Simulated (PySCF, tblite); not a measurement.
# C7H13As: infrared bands, NMR shifts, electronic excitations and core binding energies in gas and solvents, part 3 of 3

tblite 0.8.0 and PySCF 2.14.0. Atoms count from 0.

### Step 9. Nuclear shieldings: PBE0/pcSseg-1 in acetonitrile

What the job is given:

```
{"job": {"kind": "nmr", "xc": "PBE0", "basis": "pcSseg-1", "solvent": "acetonitrile", "pop": true}, "charge": 0, "multiplicity": 1}
C     -2.864968    -1.249177    -0.469848
C     -2.201291    -0.559700     0.458930
C     -1.243224     0.556158     0.187477
C      0.188097     0.234576     0.613706
C      1.140125     1.428950     0.528340
C      2.578130     0.928170     0.495873
C      2.677673    -0.112906    -0.612994
As     1.023777    -1.211226    -0.514616
H     -2.753615    -1.022407    -1.535158
H     -3.539961    -2.066489    -0.202712
H     -2.333451    -0.830039     1.515319
H     -1.265738     0.816637    -0.884905
H     -1.574122     1.458838     0.735932
H      0.177633    -0.146518     1.647835
H      0.965143     2.130304     1.362026
H      0.932444     1.990624    -0.401197
H      2.826313     0.462168     1.465524
H      3.291922     1.756545     0.347839
H      2.687583     0.367690    -1.604536
H      3.572741    -0.748175    -0.546282
H      1.501377    -2.046824     0.672864
```

With the program's defaults for keys left out, this is: GIAO PBE0/pcSseg-1 NMR shielding, non-relativistic, IEF-PCM acetonitrile.

Output:

```text
coarse grid: 75728 points
cycle   1  E = -2509.4867508847  dE = -9.826e-02  |g| = 7.740e-01  |ddm| = 4.135e+00
cycle   2  E = -2509.4744643016  dE =  1.229e-02  |g| = 6.701e-01  |ddm| = 8.533e-01
cycle   3  E = -2509.5416377925  dE = -6.717e-02  |g| = 1.333e-01  |ddm| = 5.697e-01
cycle   4  E = -2509.5455358891  dE = -3.898e-03  |g| = 3.982e-02  |ddm| = 1.490e-01
cycle   5  E = -2509.5459227842  dE = -3.869e-04  |g| = 5.996e-03  |ddm| = 3.445e-02
cycle   6  E = -2509.5459311952  dE = -8.411e-06  |g| = 2.280e-03  |ddm| = 8.495e-03
final grid: 161368 points
cycle   7  E = -2509.5459086938  dE =  1.674e-06  |g| = 3.565e-03  |ddm| = 6.337e-03
cycle   8  E = -2509.5459035859  dE =  5.108e-06  |g| = 5.706e-03  |ddm| = 7.621e-03
cycle   9  E = -2509.5459120003  dE = -8.414e-06  |g| = 2.611e-04  |ddm| = 4.567e-03
cycle  10  E = -2509.5459120180  dE = -1.770e-08  |g| = 3.974e-05  |ddm| = 2.518e-04
cycle  11  E = -2509.5459120182  dE = -2.738e-10  |g| = 7.741e-06  |ddm| = 4.338e-05
converged SCF energy = -2509.5459120182

GIAO shielding tensors (ppm)
atom      isotropic    diamagn.    paramagn.     s11        s22        s33       span
  0 C       61.469     254.074    -192.605    -50.653     80.306    154.754    205.407
  1 C       32.759     256.079    -223.319    -95.072     39.064    154.287    249.359
  2 C      140.898     246.184    -105.286    124.338    141.063    157.294     32.956
  3 C      143.159     249.052    -105.894    104.425    150.916    174.135     69.710
  4 C      144.446     246.816    -102.371    114.943    155.161    163.233     48.290
  5 C      148.964     248.596     -99.632    122.222    157.579    167.092     44.871
  6 C      159.636     250.439     -90.803    133.553    163.965    181.390     47.837
  7 As    1490.707    2876.064   -1385.356   1275.781   1568.315   1628.026    352.245
  8 H       25.803      30.784      -4.981     21.784     25.283     30.341      8.557
  9 H       25.903      27.541      -1.638     22.839     24.946     29.924      7.085
 10 H       25.058      30.571      -5.513     21.847     24.976     28.350      6.504
 11 H       29.402      32.145      -2.743     26.344     28.177     33.684      7.341
 12 H       28.632      30.364      -1.732     23.583     27.847     34.468     10.885
 13 H       28.798      33.769      -4.972     25.086     26.537     34.770      9.684
 14 H       29.155      30.286      -1.131     23.924     27.243     36.299     12.374
 15 H       30.206      31.410      -1.204     25.501     29.162     35.956     10.455
 16 H       29.689      30.335      -0.647     25.457     26.958     36.652     11.195
 17 H       29.055      27.943       1.113     23.236     26.323     37.607     14.371
 18 H       29.877      30.408      -0.532     24.181     27.448     38.001     13.820
 19 H       29.413      29.299       0.114     23.734     26.486     38.020     14.285
 20 H       28.063      31.478      -3.415     21.417     23.640     39.131     17.714
```

Run time: 39 s. Hardware: 1 thread of Arm Neoverse V2, shared host; peak memory 1.4 GiB.

Key values: δ C1 152.7, C0 124.0, C2 44.6, C3 42.3, H10 6.18, H8 5.44 ppm.

### Step 10. Nuclear shieldings: PBE0/pcSseg-1 in chloroform

Same as in step 9 but for these lines:

```diff
@@ -1,2 +1,2 @@
-{"job": {"kind": "nmr", "xc": "PBE0", "basis": "pcSseg-1", "solvent": "acetonitrile", "pop": true}, "charge": 0, "multiplicity": 1}
+{"job": {"kind": "nmr", "xc": "PBE0", "basis": "pcSseg-1", "solvent": "chloroform", "pop": false}, "charge": 0, "multiplicity": 1}
 C     -2.864968    -1.249177    -0.469848
```

Method: GIAO PBE0/pcSseg-1 NMR shielding, non-relativistic, IEF-PCM chloroform.

Output:

```text
coarse grid: 75728 points
cycle   1  E = -2509.4851341678  dE = -9.681e-02  |g| = 7.748e-01  |ddm| = 4.135e+00
cycle   2  E = -2509.4721183907  dE =  1.302e-02  |g| = 6.721e-01  |ddm| = 8.532e-01
cycle   3  E = -2509.5399887127  dE = -6.787e-02  |g| = 1.369e-01  |ddm| = 5.818e-01
cycle   4  E = -2509.5441642333  dE = -4.176e-03  |g| = 4.174e-02  |ddm| = 1.574e-01
cycle   5  E = -2509.5445906478  dE = -4.264e-04  |g| = 6.546e-03  |ddm| = 3.724e-02
cycle   6  E = -2509.5446004585  dE = -9.811e-06  |g| = 2.622e-03  |ddm| = 8.799e-03
final grid: 161368 points
cycle   7  E = -2509.5445765180  dE =  2.662e-06  |g| = 4.256e-03  |ddm| = 7.070e-03
cycle   8  E = -2509.5445683748  dE =  8.143e-06  |g| = 7.037e-03  |ddm| = 9.270e-03
cycle   9  E = -2509.5445812444  dE = -1.287e-05  |g| = 2.884e-04  |ddm| = 5.673e-03
cycle  10  E = -2509.5445812667  dE = -2.229e-08  |g| = 4.450e-05  |ddm| = 2.833e-04
cycle  11  E = -2509.5445812670  dE = -3.256e-10  |g| = 6.865e-06  |ddm| = 4.294e-05
converged SCF energy = -2509.5445812670

GIAO shielding tensors (ppm)
atom      isotropic    diamagn.    paramagn.     s11        s22        s33       span
  0 C       60.820     253.772    -192.952    -51.654     79.641    154.472    206.126
  1 C       33.861     256.077    -222.216    -93.430     41.189    153.823    247.253
  2 C      140.775     246.042    -105.267    124.341    140.845    157.139     32.798
  3 C      143.449     249.140    -105.691    105.081    150.635    174.632     69.552
  4 C      144.330     246.782    -102.452    114.949    154.917    163.123     48.174
  5 C      148.853     248.478     -99.624    122.270    157.313    166.977     44.707
  6 C      159.616     250.499     -90.883    134.020    163.657    181.170     47.151
  7 As    1486.712    2875.729   -1389.017   1270.147   1566.963   1623.027    352.880
  8 H       25.806      30.750      -4.944     21.756     25.296     30.366      8.609
  9 H       25.919      27.500      -1.581     22.838     24.984     29.935      7.098
 10 H       25.147      30.599      -5.452     21.947     25.057     28.437      6.490
 11 H       29.432      32.137      -2.705     26.384     28.198     33.712      7.328
 12 H       28.667      30.394      -1.727     23.623     27.895     34.483     10.860
 13 H       28.865      33.832      -4.967     25.148     26.636     34.809      9.661
 14 H       29.184      30.325      -1.141     23.976     27.278     36.297     12.321
 15 H       30.248      31.428      -1.179     25.549     29.211     35.985     10.436
 16 H       29.712      30.331      -0.619     25.480     26.992     36.664     11.184
 17 H       29.069      27.965       1.104     23.252     26.348     37.606     14.355
 18 H       29.930      30.465      -0.535     24.259     27.505     38.027     13.768
 19 H       29.442      29.361       0.081     23.807     26.508     38.009     14.202
 20 H       28.058      31.425      -3.367     21.416     23.682     39.075     17.659
```

Wall time 37 s (1 thread of Arm Neoverse V2, shared host); peak memory 1.4 GiB.

Key values: δ C1 151.3, C0 124.3, C2 44.4, C3 41.7, H10 6.10, H8 5.44 ppm.

### Step 11. Comparing the runs: NMR shifts

Shifts (ppm) of some atoms, chosen among heavy atoms and hydrogens apart, with basis size and wall time:

```tsv
run	C1	C0	C3	C6	H10	H13	As7	functions	time
PBE0/pcSseg-1	148.5	124.7	40.4	24.9	5.94	2.27	431	225	38 s
CAM-B3LYP/pcSseg-1	151.8	126.8	39.9	24.4	5.89	2.15	446	225	52 s
PBE0/pcSseg-1 in acetonitrile	152.7	124.0	42.3	25.8	6.18	2.44	425	225	39 s
PBE0/pcSseg-1 in chloroform	151.3	124.3	41.7	25.5	6.10	2.38	427	225	37 s
```

The continuum's effect on the ground state:

```tsv
solvent	ε	polarisation energy (Eh)	μ (D)
chloroform	4.71	-0.0034	1.92
acetonitrile	35.69	-0.0051	2.19
```

### Step 12. Outcome

This closing draws on all 3 parts.

| quantity | value |
| --- | --- |
| strongest single infrared mode (GFN2-xTB) | 1850 cm⁻¹, 799 km/mol |
| zero-point energy (GFN2-xTB) | 111.0 kcal/mol |
| point group | C1 |
| rotational constants (main isotopes) | 2.40, 1.01, 0.76 GHz |
| 13C shifts against TMS (PBE0/pcSseg-1) | 148.5, 124.7, 44.0, 40.4, 40.4, 35.8, 24.9 ppm |
| 1H shifts against TMS (PBE0/pcSseg-1) | 5.94, 5.42, 5.29, 3.24, 2.54, 2.27, 2.16, 2.02, 1.76, 1.75, 1.51, 1.22, 0.93 ppm |
| 75As shifts against AsH3 (PBE0/pcSseg-1) | 431 ppm |
| lowest singlet (CAM-B3LYP/def2-SVPD) | 5.99 eV (207 nm), f = 0.033 |
| brightest single state of those computed | state 8, 7.45 eV, f = 0.362 |
| lowest triplet | 4.35 eV |
| vertical ionisation energy (ΔSCF) | 8.66 eV |
| C1s binding energies, SCAN/pcX-2 | C2 290.52, C5 290.49, C4 290.42, C1 290.33, C6 290.07, C3 290.06, C0 289.94 eV |
| range of the shift of As7 (PBE0/pcSseg-1 runs) | 425 to 431 ppm |

No mode is imaginary among the 57: a minimum at this level. The strongest single mode, at 1850 cm⁻¹, moves mainly H20. GFN2-xTB is a fitted tight-binding method: band positions and strengths are rough. Its intensities can rank the bands wrongly. Over 8 steps the energy fell by 0.207 eV; of the close pairs, C2–C3 changed most, 1.582 to 1.528 Å (PBE0/def2-SVP). The most deshielded carbon is C1 (alkene CH), at 148.5 ppm: the olefinic region. At PBE0/pcSseg-1: Shielding is most anisotropic at As7 (span 355 ppm, paramagnetic term -1395 ppm). The first singlet state (HOMO→LUMO 0.86) lies at 5.99 eV and is weak; of the 10 states computed, the strongest absorption comes from state 8 at 7.45 eV. The lowest triplet lies 1.64 eV below the lowest singlet (triplets in Tamm-Dancoff, singlets in full TDDFT). The orbital energy would give 7.94 eV for ionisation, ΔSCF gives 8.66 eV. The C1s levels kept as sound span 0.59 eV, from C0 (terminal =CH2 carbon) up to C2 (allylic sp3 CH2). At one level, PBE0/pcSseg-1: Across the 3 runs the shift of As7 moves most, between 425 (PBE0/pcSseg-1 in acetonitrile) and 431 ppm (PBE0/pcSseg-1). The continuum holds electrostatics alone: no hydrogen bonds to the solvent, and the gas-phase geometry is kept. Spin-orbit coupling is left out, which matters for shieldings and couplings at and beside the heavy atoms.
